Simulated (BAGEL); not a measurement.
# CH3NOSi (SMILES O=C=N[SiH3]): HF/STO-3G (density fitting with qzvpp-jkfit)

What is the energy change on altering one bond length of CH3NOSi at HF/STO-3G (density fitting with qzvpp-jkfit)? 

The calculation is run with BAGEL 1.2.2.

5 further runs of the same task are left out: 4 that didn't finish, 1 set aside as unsound or not needed. Runs told in other sessions of the task aren't counted.

## (1) Starting point

CH3NOSi has 7 atoms, charge 0, and is taken as a singlet. As SMILES, `O=C=N[SiH3]`. Geometry: relaxed at PBE0-D4/def2-TZVP.

Bond lengths: O1–C2 1.165 Å, C2–N3 1.190 Å, N3–Si4 1.705 Å, Si4–H5 1.482 Å, Si4–H6 1.482 Å, Si4–H7 1.482 Å. Angles: O1–C2–N3 180.0°, C2–N3–Si4 179.9°, N3–Si4–H5 108.9°, N3–Si4–H6 108.9°, N3–Si4–H7 108.9°, H5–Si4–H6 110.0°, H5–Si4–H7 110.0°, H6–Si4–H7 110.0°.

## (2) The energy at HF/STO-3G (density fitting with qzvpp-jkfit)

The input, calc.json:

```json
{ "bagel" : [

{
  "title" : "molecule",
  "basis" : "sto-3g",
  "df_basis" : "qzvpp-jkfit",
  "angstrom" : true,
  "geometry" : [
    { "atom" : "O", "xyz" : [    1.158900,   -2.416100,    1.429200 ] },
    { "atom" : "C", "xyz" : [    0.716600,   -1.490800,    0.876400 ] },
    { "atom" : "N", "xyz" : [    0.264700,   -0.545500,    0.311400 ] },
    { "atom" : "Si", "xyz" : [   -0.383100,    0.810100,   -0.495400 ] },
    { "atom" : "H", "xyz" : [    0.728400,    1.598400,   -1.077200 ] },
    { "atom" : "H", "xyz" : [   -1.134700,    1.634700,    0.479400 ] },
    { "atom" : "H", "xyz" : [   -1.289500,    0.341100,   -1.569500 ] }
  ]
},
{ "title" : "hf" },
{ "title" : "print", "file" : "orbitals.molden", "orbitals" : true }

]}
```

Run with:

```sh
$ BAGEL_NUM_THREADS=1 BAGEL calc.json > calc.out
```

The log of the run:

```text
* using 1 threads per process

  ===============================================================
  ===============================================================

  *** Geometry ***

  { "atom" : "O", "xyz" : [      2.190004,     -4.565767,      2.700797 ] },
  { "atom" : "C", "xyz" : [      1.354178,     -2.817204,      1.656156 ] },
  { "atom" : "N", "xyz" : [      0.500211,     -1.030846,      0.588461 ] },
  { "atom" : "Si", "xyz" : [     -0.723954,      1.530867,     -0.936170 ] },
  { "atom" : "H", "xyz" : [      1.376477,      3.020538,     -2.035613 ] },
  { "atom" : "H", "xyz" : [     -2.144272,      3.089135,      0.905935 ] },
  { "atom" : "H", "xyz" : [     -2.436802,      0.644586,     -2.965925 ] },

  Number of auxiliary basis functions:      411

  Since a DF basis is specified, we compute 2- and 3-index integrals:
    o Being stored without compression. Storage requirement is 0.002 GB

  Number of basis functions:       27
  Number of electrons      :       38

    * METHOD: MOLECULE                             0.09

  *** RHF ***

  === Nuclear Repulsion ===
   138.6223918367

      * DIIS with orbital gradients will be used.

  === RHF iteration (sto-3g) ===
      0       -452.23521759          0.02127527           0.01
      1       -452.30116312          0.01160782           0.01
      2       -452.32216477          0.00191644           0.01
      3       -452.32286703          0.00071138           0.01
      4       -452.32298530          0.00006677           0.01
      5       -452.32298696          0.00001414           0.01
      6       -452.32298705          0.00000240           0.01
      7       -452.32298705          0.00000042           0.01
      8       -452.32298705          0.00000013           0.01
      9       -452.32298705          0.00000006           0.01
     10       -452.32298705          0.00000002           0.01
     11       -452.32298705          0.00000001           0.01
    * SCF iteration converged.

    * Permanent dipole moment:
           (    0.414641,    -0.867531,     0.516592) a.u.

    * METHOD: HF                                   0.17

    * METHOD: PRINT                                0.00

  ===============================================================
```

Run time: 0.38 s. Hardware: 1 thread of Arm Neoverse V2, shared host.

## (3) The distorted shape, same level

The input, input.json:

```json
{ "bagel": [

{
  "title": "molecule",
  "basis": "sto-3g",
  "df_basis": "qzvpp-jkfit",
  "angstrom": true,
  "geometry": [
    { "atom": "O", "xyz": [    1.689674,   -3.526490,    2.092578 ] },
    { "atom": "C", "xyz": [    0.716600,   -1.490800,    0.876400 ] },
    { "atom": "N", "xyz": [    0.264700,   -0.545500,    0.311400 ] },
    { "atom": "Si", "xyz": [   -0.383100,    0.810100,   -0.495400 ] },
    { "atom": "H", "xyz": [    0.728400,    1.598400,   -1.077200 ] },
    { "atom": "H", "xyz": [   -1.134700,    1.634700,    0.479400 ] },
    { "atom": "H", "xyz": [   -1.289500,    0.341100,   -1.569500 ] }
  ]
},
{
  "title": "hf"
},
{
  "title": "print",
  "file": "orbitals.molden",
  "orbitals": true
}

]}
```

Run with:

```sh
$ BAGEL_NUM_THREADS=1 BAGEL input.json > input.out
```

The log of the run:

```text
* using 1 threads per process

  ===============================================================
  ===============================================================

  *** Geometry ***

  { "atom" : "O", "xyz" : [      3.193021,     -6.664100,      3.954399 ] },
  { "atom" : "C", "xyz" : [      1.354178,     -2.817204,      1.656156 ] },
  { "atom" : "N", "xyz" : [      0.500211,     -1.030846,      0.588461 ] },
  { "atom" : "Si", "xyz" : [     -0.723954,      1.530867,     -0.936170 ] },
  { "atom" : "H", "xyz" : [      1.376477,      3.020538,     -2.035613 ] },
  { "atom" : "H", "xyz" : [     -2.144272,      3.089135,      0.905935 ] },
  { "atom" : "H", "xyz" : [     -2.436802,      0.644586,     -2.965925 ] },

  Number of auxiliary basis functions:      411

  Since a DF basis is specified, we compute 2- and 3-index integrals:
    o Being stored without compression. Storage requirement is 0.002 GB

  Number of basis functions:       27
  Number of electrons      :       38

    * METHOD: MOLECULE                             0.09

  *** RHF ***

  === Nuclear Repulsion ===
   117.7150645902

      * DIIS with orbital gradients will be used.

  === RHF iteration (sto-3g) ===
      0       -451.70683358          0.04353037           0.01
      1       -452.08456917          0.01307184           0.01
      2       -452.13445619          0.00506299           0.01
      3       -452.13980020          0.00270023           0.01
      4       -452.14111909          0.00021340           0.01
      5       -452.14113613          0.00001855           0.01
      6       -452.14113624          0.00000317           0.01
      7       -452.14113625          0.00000056           0.01
      8       -452.14113625          0.00000013           0.01
      9       -452.14113625          0.00000005           0.01
     10       -452.14113625          0.00000004           0.01
     11       -452.14113625          0.00000004           0.01
     12       -452.14113625          0.00000004           0.01
     13       -452.14113625          0.00000002           0.01
     14       -452.14113625          0.00000000           0.01
    * SCF iteration converged.

    * Permanent dipole moment:
           (    0.492533,    -1.030461,     0.613913) a.u.

    * METHOD: HF                                   0.20

    * METHOD: PRINT                                0.00

  ===============================================================
```

Run time: 0.42 s. Hardware: 1 thread of Arm Neoverse V2, shared host.

## (4) Outcome

At HF/STO-3G (density fitting with qzvpp-jkfit):

| quantity | value |
| --- | --- |
| first shape: total energy | -452.32299 Eh |
| first shape: dipole moment | 2.77 D |
| first shape: HOMO energy | -8.17 eV |
| first shape: LUMO energy | 10.11 eV |
| first shape: HOMO–LUMO gap | 18.28 eV |
| distorted shape: total energy | -452.14114 Eh |
| distorted shape: dipole moment | 3.30 D |
| distorted shape: HOMO energy | -9.88 eV |
| distorted shape: LUMO energy | 7.75 eV |
| distorted shape: HOMO–LUMO gap | 17.62 eV |
| energy change with the O1–C2 bond stretched from 1.165 to 2.563 Å | 4.948 eV |

**Reading.** With the O1–C2 bond stretched from 1.165 to 2.563 Å the energy rises by 4.95 eV (477 kJ/mol). The first shape isn't relaxed at this level, so the change isn't measured from a minimum. A restricted reference can't describe the breaking bond well at this length. The minimal basis adds a large error of its own.
